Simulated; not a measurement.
# One shape, several levels: ZnH2 (SMILES [ZnH2])

Aim: a comparison of 3 runs (SVWN5/STO-3G, UB3LYP/STO-3G, UMP2/STO-3G) of ZnH2. 

The results are computed with an electronic-structure code.

79 further runs of the same task are left out: 58 that didn't finish, 21 set aside as unsound or not needed.

### 1 The structure to begin with

The species is ZnH2 (3 atoms), meant as a singlet with charge 0. SMILES: `[ZnH2]`. The H3–Zn1 distance was set to 1.930 Å, away from the relaxed value.

Bond lengths: Zn1–H2 1.544 Å.

### 2 A single-point energy at SVWN5/STO-3G (run 1)

File input.yaml:

```yaml
basis:
  gaussian:
    orbitals: STO-3G
crystal:
  periodic: [false, false, false]
  atoms:
    - symbol: Zn
      position_ang: [0.144853, 0.314857, 0.113102]
    - symbol: H
      position_ang: [0.739153, 1.660657, 0.583002]
    - symbol: H
      position_ang: [-0.597900, -1.367400, -0.474400]
accuracy: high
hamiltonian:
  xc: {name: SVWN5}
```

Command:

```console
$ dft run input.yaml --threads 1 --pin off --max-ram 2610MiB --events-out events.jsonl --progress --plain --runs-dir runs
```

Standard output:

```text
Warning: RAYON_NUM_THREADS=1 ignored (pool sized by the plan → 1); use --threads N
Functional definition: SVWN5
  name "SVWN5"
  exchange = slater_x
  correlation = vwn5_c
241 factors; integrals over basis functions are off by at most 3.1e-9 eV
mean field evaluation 1: about -47379.8934 eV, gradient 6.7e1 eV
mean field evaluation 2: about -47725.8920 eV, gradient 7.0e1 eV
mean field evaluation 4: about -47756.4233 eV, gradient 7.0e1 eV
mean field evaluation 8: about -47756.4094 eV, gradient 7.0e1 eV
mean field evaluation 16: about -47797.8404 eV, gradient 2.4e0 eV
mean field evaluation 32: about -47798.0222 eV, gradient 3.2e0 eV
mean field evaluation 64: about -47775.7702 eV, gradient 5.4e1 eV
mean field evaluation 96: about -47792.8622 eV, gradient 4.5e0 eV
mean field evaluation 128: about -47797.8572 eV, gradient 1.8e-5 eV
mean field evaluation 160: about -47797.8581 eV, gradient 5.4e-3 eV
mean field evaluation 192: about -47793.9035 eV, gradient 4.0e1 eV
mean field evaluation 224: about -47791.3023 eV, gradient 1.7e-4 eV
mean field evaluation 256: about -47797.9582 eV, gradient 4.9e-1 eV
mean field evaluation 288: about -47798.0387 eV, gradient 2.1e0 eV
mean field evaluation 320: about -47759.3905 eV, gradient 6.8e1 eV
mean field evaluation 352: about -47798.1721 eV, gradient 2.9e0 eV
mean field evaluation 384: about -47798.1987 eV, gradient 2.1e-1 eV
mean field -47797.97478537 eV, -1756.5431747314 hartree, gradient 2.5e-8 eV, S^2 0.000000; 8 other end points of the search recorded, 0 dependent functions left out
reference -47797.97478694 eV, -1756.5431747892 hartree; 16, 16 occupied and 4, 4 virtual orbitals, 241 factors
Total energy: -47797.97478694 eV, -1756.5431747892 hartree
```

Run time: 17 s. Hardware: 1 thread of Arm Neoverse V1, shared host.

### 3 A single-point energy at UB3LYP/STO-3G (run 2)

File job.yaml:

```yaml
crystal:
  periodic: [false, false, false]
  atoms:
    - {symbol: Zn, position_ang: [0.144853, 0.314857, 0.113102]}
    - {symbol: H, position_ang: [0.739153, 1.660657, 0.583002]}
    - {symbol: H, position_ang: [-0.597900, -1.367400, -0.474400]}
basis:
  gaussian:
    orbitals: STO-3G
magnetization:
  spin_polarized: true
hamiltonian:
  xc: {name: B3LYP}
accuracy: high
```

Command:

```console
$ dft run job.yaml --threads 1 --pin off --max-ram 2610MiB --events-out events.jsonl --progress --plain --runs-dir runs
```

Standard output, cut to the lines that bear on the results:

```text
Warning: RAYON_NUM_THREADS=1 ignored (pool sized by the plan → 1); use --threads N
Functional definition: B3LYP
  name "B3LYP"
[...]
241 factors; integrals over basis functions are off by at most 3.1e-9 eV
[...]
mean field -47884.26879465 eV, -1759.7144210803 hartree, gradient 2.3e-8 eV, S^2 1.345956; 9 other end points of the search recorded, 0 dependent functions left out
reference -47884.26881833 eV, -1759.7144219506 hartree; 16, 16 occupied and 4, 4 virtual orbitals, 241 factors
Total energy: -47884.26881833 eV, -1759.7144219506 hartree
```

Run time: 64 s. Hardware: 1 thread of Arm Neoverse V1, shared host; peak memory 0.12 GiB.

### 4 The energy at UMP2/STO-3G (run 3)

File input.yaml:

```yaml
crystal:
  periodic: [false, false, false]
  atoms:
    - {symbol: Zn, position_ang: [0.144853, 0.314857, 0.113102]}
    - {symbol: H, position_ang: [0.739153, 1.660657, 0.583002]}
    - {symbol: H, position_ang: [-0.597900, -1.367400, -0.474400]}
basis:
  gaussian:
    orbitals: STO-3G
accuracy: high
total_charge: 0
magnetization:
  spin_polarized: true
correlation:
  method: mp2
  frozen_orbitals: {H: 0, Zn: 5}
```

Command:

```console
$ dft run input.yaml --threads 1 --pin off --max-ram 2610MiB --events-out events.jsonl --progress --plain --runs-dir runs
```

Standard output, cut to the lines that bear on the results:

```text
Warning: RAYON_NUM_THREADS=1 ignored (pool sized by the plan → 1); use --threads N
Functional definition: HF
  name "HF"
[...]
241 factors; integrals over basis functions are off by at most 3.1e-9 eV
[...]
mean field -47850.80717923 eV, -1758.4847293948 hartree, gradient 9.1e-8 eV, S^2 2.296725; 24 other end points of the search recorded, 0 dependent functions left out
5 core orbitals not correlated: weight in the atoms' cores, before any rotation towards them, 1.000 or more for the frozen orbitals, at most 0.000 for the correlated occupied ones
reference -47850.80717923 eV, -1758.4847293948 hartree; 11, 11 occupied and 4, 4 virtual orbitals, 241 factors
second order -0.63493982 eV of doubles, -0.00000000 eV of singles
Total energy: -47851.44211905 eV, -1758.5080630027 hartree
```

Run time: 6 s. Hardware: 1 thread of Arm Neoverse V1, shared host.

### 5 All runs side by side

```tsv
run	level	frozen core orbitals	energy (Eh)	wall time
1	SVWN5/STO-3G	–	-1756.543175	17 s
2	UB3LYP/STO-3G	–	-1759.714422	64 s
3	UMP2/STO-3G	5	-1758.508063	6 s
```

### 6 Results

| quantity | value |
| --- | --- |
| run 3: total energy | -1758.50806 Eh |
| run 3: correlation energy (5 core orbitals frozen) | -23.3 mEh |
| run 3: ⟨S²⟩ of the reference determinant | 2.297 |

What this shows: Totals of different functionals can't be ranked against each other. In runs 1, 2, 3 the basis is minimal, so the values are rough. Spin contamination of the reference: run 3 ⟨S²⟩ = 2.30, run 2 ⟨S²⟩ = 1.35. Where it is this large, the reference is a mixture of spin states, and values that rest on it are in doubt. All runs together took 86 s, the longest 64 s.
